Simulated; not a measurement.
# Mg on a two-dimensional sheet of Ge of the honeycomb type: an adsorbate along a line and in height, part 2 of 4

A grid of calculations on Mg on a two-dimensional sheet of Ge of the honeycomb type (8 atoms of substrate and one adsorbate in a 2 × 2 cell), to see where the energy is lowest and how it rises around there.

DFT PBE+D3(BJ), scalar-relativistic, plane waves, PAW. Earlier steps stand in the parts before.

**6. Point (1.55 Å, 4.37 Å)**

Input file input.yaml:

```yaml
crystal:
  lattice:
    - [8.0453790659, 0.0, 0.0]
    - [-4.0226895329, 6.9675026541, 0.0]
    - [0.0, 0.0, 17.6842610315]
  atoms:
    - { symbol: Ge, position: [0.1666666667, 0.3333333333, 0.2648830518] }
    - { symbol: Ge, position: [0.1666666667, 0.8333333333, 0.2648830518] }
    - { symbol: Ge, position: [0.6666666667, 0.3333333333, 0.2648830518] }
    - { symbol: Ge, position: [0.6666666667, 0.8333333333, 0.2648830518] }
    - { symbol: Ge, position: [0.3333333333, 0.1666666667, 0.2261898302] }
    - { symbol: Ge, position: [0.3333333333, 0.6666666667, 0.2261898302] }
    - { symbol: Ge, position: [0.8333333333, 0.1666666667, 0.2261898302] }
    - { symbol: Ge, position: [0.8333333333, 0.6666666667, 0.2261898302] }
    - { symbol: Mg, position: [0.2777777778, 0.2222222222, 0.5119954413] }
basis:
  ecutwfc: 420
kpoints:
  mp_grid: { grid: [6, 6, 1] }
hamiltonian:
  xc: pbe
  pseudopotentials: { kind: paw, paw: { folder: soft_1 } }
  dispersion: d3bj
scf:
  occupations: { method: gaussian, width: 0.1 }
output:
  forces: true
  eigenvalues: true
efield:
  axis: 3
  dipole_correction: true
  ramp_width: 0.04
```

Started as:

```bash
> dft run input.yaml --threads 2 --pin off --max-ram 6144MiB --backend cpu --events-out ev --progress --plain --runs-dir out
```

What it wrote:

```text
Warning: RAYON_NUM_THREADS=2 ignored (pool sized by the plan → 2); use --threads N
Engine: dft, aarch64-unknown-linux-gnu
Pseudopotentials: kind: paw
Pseudopotential: Ge, paw, valence charge 14, recommended cutoff 420 eV (normal), <dir>
Pseudopotential: Mg, paw, valence charge 10, recommended cutoff 420 eV (normal), <dir>
Functional definition: PBE
  parameter kappa = 0.804
  parameter beta = 0.06672455060314922
  exchange = pbe_x(kappa = kappa, mu = beta*pi^2/3)
  correlation = pbe_c(beta = beta)
Crystal: 9 atoms, lattice volume = 991.312 Å³
Basis set: ecut = 420 eV, 19469 PW (Γ), exchange–correlation on 108×108×240 points (8 copies of the dense FFT grid, shifted against one another)
Bands: 74, of which v1, the nominal top of the filled ones, is band 61 counted from 1 (60 counted from 0)
Symmetry: 2 space group operations
Space group: Cm (ITA 8), of the structure as read, at distance tolerance 1.0e-4 Å
k-points: 13 of 36 (time reversal used)
Non-local potential: Ge, projectors of the file, l = 0: 2, l = 1: 2, l = 2: 3, l = 3: 1
Non-local potential: Mg, projectors of the file, l = 0: 3, l = 1: 2, l = 2: 1
PAW form: soft (Blöchl's): semilocal exchange-correlation on the pseudo side does not see the compensation charge
PAW one-centre angular grid: Ge, 590 points (default); XC on 64 Gauss nodes
PAW one-centre angular grid: Mg, 110 points (default); XC on 64 Gauss nodes
Initial wavefunctions: pseudopotential atomic-orbital guess
Functional: x = pbe(κ = 0.804, μ = 0.2195149727645171), c = pbe(β = 0.06672455060314922)
SCF iter   1: F=—  HF=-36280.877293 eV  |F-HF|=—  |Δ(HF+E_count)|=         —  Δρ=1.59e-2  dr2=1.54e1  ethr=3.10e-3  p=0.000 e·Å  D=1.32e-6 V/Å  ΔV_dip=-0.00 eV  dr2_dipole=4.80e0  V_vac-E_F(+/−)=4.81/4.81 eV  ⟨swp⟩=8.2  Hψ=3944  notcnv=0  defer=3
efield: sawtooth ramp at fractional position 0.8491 (placed from the atoms, in the widest stretch of the axis that holds none; the zero of the levels goes with the place), width 0.0400; the density the first Hamiltonian is built on has a dipole p = 0.000 e·Å; the dipole correction subtracts the counter field D = 1.32e-6 V/Å, which shifts the + side's vacuum level by -0.00 eV against the − side's; the planar-averaged density in the ramp window peaks in size at 4.7e-6 e/Å³
preconditioner: auto → LDOS  [metal: Δε(μ)=0.042 eV  Ē_g=7.080 eV  σ=0.100 eV  W_gap=0.23  n_scr=124 (ndim 8)  ℏωp=6.5 eV  f_vac=0.657  D(μ)=11.23/eV (n_scr^D=50)  β→1.0]
SCF iter   2: F=—  HF=-36279.846471 eV  |F-HF|=—  |Δ(HF+E_count)|=    1.03e0  Δρ=3.87e-3  dr2=3.17e-1  ethr=3.10e-3  p=-0.057 e·Å  D=-1.03e-2 V/Å  ΔV_dip=0.18 eV  dr2_dipole=6.55e-2  V_vac-E_F(+/−)=4.58/4.40 eV  ⟨swp⟩=2.9  Hψ=1455  notcnv=0  defer=67
SCF iter   3: F=—  HF=-36279.844066 eV  |F-HF|=—  |Δ(HF+E_count)|=   2.40e-3  Δρ=1.59e-3  dr2=5.13e-2  ethr=2.60e-4  p=0.056 e·Å  D=1.03e-2 V/Å  ΔV_dip=-0.18 eV  dr2_dipole=3.01e-3  V_vac-E_F(+/−)=4.37/4.55 eV  ⟨swp⟩=3.9  Hψ=1909  notcnv=0  defer=55
SCF iter   4: F=—  HF=-36279.830066 eV  |F-HF|=—  |Δ(HF+E_count)|=   1.40e-2  Δρ=5.99e-4  dr2=1.38e-2  ethr=4.20e-5  p=0.006 e·Å  D=1.12e-3 V/Å  ΔV_dip=-0.02 eV  dr2_dipole=2.49e-3  V_vac-E_F(+/−)=4.43/4.45 eV  ⟨swp⟩=2.3  Hψ=1861  notcnv=0  defer=54
SCF iter   5: F=—  HF=-36279.827392 eV  |F-HF|=—  |Δ(HF+E_count)|=   2.67e-3  Δρ=1.85e-4  dr2=8.79e-4  ethr=1.13e-5  p=0.016 e·Å  D=2.89e-3 V/Å  ΔV_dip=-0.05 eV  dr2_dipole=1.75e-4  V_vac-E_F(+/−)=4.42/4.47 eV  ⟨swp⟩=3.0  Hψ=1684  notcnv=0  defer=54
SCF iter   6: F=—  HF=-36279.827201 eV  |F-HF|=—  |Δ(HF+E_count)|=   1.91e-4  Δρ=5.88e-5  dr2=2.30e-4  ethr=7.21e-7  p=0.021 e·Å  D=3.87e-3 V/Å  ΔV_dip=-0.07 eV  dr2_dipole=7.11e-5  V_vac-E_F(+/−)=4.40/4.47 eV  ⟨swp⟩=2.8  Hψ=1560  notcnv=0  defer=54
SCF iter   7: F=—  HF=-36279.827149 eV  |F-HF|=—  |Δ(HF+E_count)|=   5.22e-5  Δρ=2.79e-5  dr2=9.48e-5  ethr=1.89e-7  p=0.024 e·Å  D=4.29e-3 V/Å  ΔV_dip=-0.08 eV  dr2_dipole=3.64e-5  V_vac-E_F(+/−)=4.39/4.47 eV  ⟨swp⟩=2.0  Hψ=988  notcnv=0  defer=54
SCF iter   8: F=—  HF=-36279.827071 eV  |F-HF|=—  |Δ(HF+E_count)|=   7.81e-5  Δρ=1.61e-5  dr2=1.95e-5  ethr=7.77e-8  p=0.027 e·Å  D=4.98e-3 V/Å  ΔV_dip=-0.09 eV  dr2_dipole=4.70e-6  V_vac-E_F(+/−)=4.38/4.47 eV  ⟨swp⟩=2.0  Hψ=1065  notcnv=0  defer=54
SCF iter   9: F=—  HF=-36279.827064 eV  |F-HF|=—  |Δ(HF+E_count)|=   6.36e-6  Δρ=9.80e-6  dr2=4.09e-6  ethr=1.60e-8  p=0.031 e·Å  D=5.62e-3 V/Å  ΔV_dip=-0.10 eV  dr2_dipole=2.90e-7  V_vac-E_F(+/−)=4.37/4.47 eV  ⟨swp⟩=2.0  Hψ=1104  notcnv=0  defer=50
SCF iter  10: F=—  HF=-36279.827063 eV  |F-HF|=—  |Δ(HF+E_count)|=   1.36e-6  Δρ=1.75e-6  dr2=1.07e-7  ethr=3.35e-9  p=0.030 e·Å  D=5.52e-3 V/Å  ΔV_dip=-0.10 eV  dr2_dipole=3.39e-8  V_vac-E_F(+/−)=4.37/4.47 eV  ⟨swp⟩=2.7  Hψ=1589  notcnv=0  defer=50
SCF iter  11: F=-36279.827063 eV  HF=-36279.827063 eV  |F-HF|=5.20e-9  |Δ(HF+E_count)|=   1.85e-8  Δρ=6.12e-7  dr2=6.30e-9  ethr=8.20e-11  p=0.030 e·Å  D=5.49e-3 V/Å  ΔV_dip=-0.10 eV  dr2_dipole=5.89e-11  V_vac-E_F(+/−)=4.37/4.47 eV  ⟨swp⟩=14.6  Hψ=5017  notcnv=0
SCF 1 converged in 11 iterations: F = -36279.827063 eV  dr2 = 6.30e-9
SCF converged after 11 iterations
Free energy (F): -36279.827063 eV
Harris-Foulkes:  -36279.827063 eV  (|F-HF|=5.20e-9)
Internal energy: -36279.820835 eV  (E = F + TS)
E sigma→0 (E₀):  -36279.823949 eV
Entropy (-TS):   -0.006228 eV (-0.692 meV/atom)
Fermi energy:    -1.862846 eV
Dipole field:    D = 0.005492 V/Å  (p = 0.030087 e·Å, saw-weighted, corrected)
Work function:   Φ+ = 4.3733 eV   Φ− = 4.4705 eV
Levels:          The Fermi level and band energies are counted from a zero that moves with the ramp; work functions are not
--- Per-component energies (eV) ---
  E_band       = -2739.390784
  E_kinetic    = 798.590616
  E_local      = -65206.847394  (includes V_loc(G=0)·N_el)
  E_nonlocal   = 1926.360671
  E_hartree    = 31317.406452
  E_xc         = -591.368620
  E_vxc        = -542.545519  (∫ρ·V_xc dr)
  E_paw        = -16393.568166  (= ΣΔE_a)
  E_vpaw       = -2350.972851  (= ΣTr[D̂ρ^β])
  E_aug_tail   = -0.000030  (compensation charges beyond the density's cutoff)
  E_efield     = 0.000083  (sawtooth field / dipole correction)
  E_vefield    = 1.205370  (∫n·V_field dr)
  E_ewald      = 11870.977733
  E_disp       = -1.372180  (pairwise vdW)
  E_smearing   = -0.006228  (= −TS)
  E_closure    = -0.000000  (closes the sum)
  Σ components = -36279.827063   (vs F -36279.827063, Δ=0.00e0)
--- Forces (eV/Å), atoms counted from 1 ---
  atom   1  Ge     0.01623372    -0.00937254     0.08833812
  atom   2  Ge    -0.00041130     0.01376891     0.02612995
  atom   3  Ge    -0.01212988    -0.00652826     0.02612995
  atom   4  Ge    -0.00106720     0.00061615     0.01931686
  atom   5  Ge     0.01058141    -0.00610918    -0.01151633
  atom   6  Ge     0.00086443     0.00289936    -0.00038481
  atom   7  Ge    -0.00207870    -0.00219830    -0.00038481
  atom   8  Ge     0.00023019    -0.00013290     0.01029660
  atom   9  Mg    -0.01222210     0.00705643    -0.15795365
  max |Σ_I F_I| component: 2.81e-5 eV/Å
--- Band table (eV; the first three rows and the last of 13) ---
  k-point 0: bands = ["-77.3879", "-44.1558", "-44.1557", "-44.1535", "-26.3860", "-26.3858", "-26.3846", "-26.3779", "-26.3777", "-26.3776", "-26.3656", "-26.3649", "-26.3643", "-26.3638", "-26.3637", "-26.3138", "-26.3137", "-26.3092", "-26.2789", "-26.2789", "-26.2772", "-26.2740", "-26.2738", "-26.2734", "-26.2402", "-26.1922", "-26.1921", "-26.1919", "-26.1847", "-26.1846", "-26.1834", "-26.1598", "-26.1591", "-26.1590", "-26.1264", "-26.1262", "-26.0915", "-26.0913", "-26.0768", "-26.0767", "-26.0760", "-26.0343", "-26.0341", "-26.0330", "-13.1688", "-11.1137", "-11.1120", "-11.1116", "-9.2692", "-9.2684", "-9.2684", "-5.4047", "-3.8530", "-3.8528", "-3.8519", "-3.0571", "-3.0341", "-3.0295", "-2.3031", "-2.3027", "-2.2405", "-1.2649", "-1.1906", "-1.1896", "-1.1754", "-0.2001", "-0.1997", "-0.1957", "0.3767", "1.4113", "1.4765", "1.4903", "2.0440", "2.0443"]
  k-point 1: bands = ["-77.3879", "-44.1558", "-44.1557", "-44.1535", "-26.3918", "-26.3910", "-26.3848", "-26.3807", "-26.3758", "-26.3755", "-26.3681", "-26.3670", "-26.3638", "-26.3630", "-26.3593", "-26.3211", "-26.3096", "-26.2992", "-26.2796", "-26.2790", "-26.2773", "-26.2733", "-26.2665", "-26.2655", "-26.2359", "-26.1933", "-26.1927", "-26.1912", "-26.1857", "-26.1848", "-26.1821", "-26.1647", "-26.1604", "-26.1599", "-26.1350", "-26.1348", "-26.0871", "-26.0869", "-26.0855", "-26.0828", "-26.0748", "-26.0362", "-26.0264", "-26.0258", "-13.0922", "-11.4351", "-11.1469", "-11.1455", "-9.1695", "-9.1688", "-8.8108", "-5.4539", "-4.2575", "-4.2571", "-3.7795", "-3.2705", "-3.1791", "-2.9428", "-2.9317", "-2.4634", "-2.2109", "-1.1235", "-1.1120", "-0.9453", "-0.4105", "-0.0748", "0.3238", "0.3316", "0.4050", "1.2514", "1.4364", "1.5307", "1.9535", "2.3363"]
  k-point 2: bands = ["-77.3879", "-44.1558", "-44.1557", "-44.1535", "-26.3994", "-26.3987", "-26.3832", "-26.3828", "-26.3759", "-26.3748", "-26.3745", "-26.3728", "-26.3616", "-26.3608", "-26.3498", "-26.3299", "-26.3003", "-26.2867", "-26.2834", "-26.2796", "-26.2779", "-26.2736", "-26.2470", "-26.2459", "-26.2240", "-26.1994", "-26.1984", "-26.1927", "-26.1877", "-26.1861", "-26.1758", "-26.1727", "-26.1624", "-26.1618", "-26.1510", "-26.1503", "-26.1023", "-26.1022", "-26.0775", "-26.0723", "-26.0683", "-26.0433", "-26.0160", "-26.0155", "-12.8641", "-11.9921", "-11.2082", "-11.2069", "-8.9623", "-8.9615", "-7.8614", "-5.8332", "-4.8416", "-4.8413", "-3.9622", "-3.6863", "-3.5664", "-2.9145", "-2.8987", "-2.8322", "-2.1802", "-0.9432", "-0.9299", "-0.4999", "0.1703", "0.2316", "0.4459", "1.0823", "1.3250", "1.4751", "1.5840", "1.6269", "2.2580", "2.6999"]
  k-point 12: bands = ["-77.3879", "-44.1558", "-44.1557", "-44.1535", "-26.4023", "-26.4018", "-26.3817", "-26.3812", "-26.3795", "-26.3786", "-26.3745", "-26.3743", "-26.3608", "-26.3600", "-26.3399", "-26.3393", "-26.2911", "-26.2900", "-26.2803", "-26.2783", "-26.2781", "-26.2768", "-26.2313", "-26.2305", "-26.2084", "-26.2079", "-26.2072", "-26.2067", "-26.1883", "-26.1866", "-26.1664", "-26.1660", "-26.1653", "-26.1644", "-26.1631", "-26.1627", "-26.1088", "-26.1086", "-26.0731", "-26.0722", "-26.0550", "-26.0538", "-26.0118", "-26.0115", "-12.4914", "-12.4905", "-11.2362", "-11.2353", "-8.8517", "-8.8513", "-6.7727", "-6.7719", "-5.0928", "-5.0926", "-4.0222", "-3.9983", "-3.2348", "-3.2339", "-2.9334", "-2.9025", "-2.1584", "-0.8346", "-0.8328", "-0.0742", "-0.0648", "0.3953", "0.4746", "1.1086", "1.3099", "1.4562", "2.6113", "2.7020", "2.7358", "2.7450"]
```

Run time: 36 s. Hardware: 2 threads of Arm Neoverse V2, shared host; peak memory 1.5 GiB.

Read from this run: work function 4.37 eV (top face), 4.47 eV (bottom face); gap on the mesh 17 meV, too small against the smearing to count; dipole along +c 0.030 e·Å per cell.

**7. Grid point (2.32 Å, 3.67 Å)**

input.yaml, as its differences from that of step 6:

```diff
@@ -14,3 +14,3 @@
     - { symbol: Ge, position: [0.8333333333, 0.6666666667, 0.2261898302] }
-    - { symbol: Mg, position: [0.2777777778, 0.2222222222, 0.5119954413] }
+    - { symbol: Mg, position: [0.3333333333, 0.1666666667, 0.472412221] }
 basis:
```

Started as:

```bash
> dft run input.yaml --threads 2 --pin off --max-ram 6144MiB --backend cpu --events-out ev --progress --plain --runs-dir out
```

What it wrote, shortened:

```text
[...]
SCF converged after 10 iterations
Free energy (F): -36279.943446 eV
[...]
E sigma→0 (E₀):  -36279.940338 eV
Entropy (-TS):   -0.006217 eV (-0.691 meV/atom)
Fermi energy:    -1.874141 eV
Dipole field:    D = 0.003010 V/Å  (p = 0.016492 e·Å, saw-weighted, corrected)
Work function:   Φ+ = 4.4132 eV   Φ− = 4.4664 eV
[...]
  atom   2  Ge     0.00000000     0.01817991     0.06776924
  atom   3  Ge    -0.01574426    -0.00908996     0.06776924
  atom   4  Ge     0.00000000    -0.00000000     0.04035236
  atom   5  Ge    -0.00000000     0.00000000    -0.05953156
  atom   6  Ge    -0.00026989    -0.00015582     0.00360113
  atom   7  Ge     0.00000000     0.00031164     0.00360113
  atom   8  Ge     0.00026989    -0.00015582     0.00360113
[...]
--- Band table (eV; the first three rows and the last of 7) ---
[...]
```

It took 20 s on 2 threads of Arm Neoverse V2, shared host; peak memory 1.3 GiB.

This gives work function 4.41 eV (top face), 4.47 eV (bottom face); gap on the mesh 0.08 eV, too small against the smearing to count; dipole along +c 0.016 e·Å per cell.

(Part 2 of 4 ends here.)
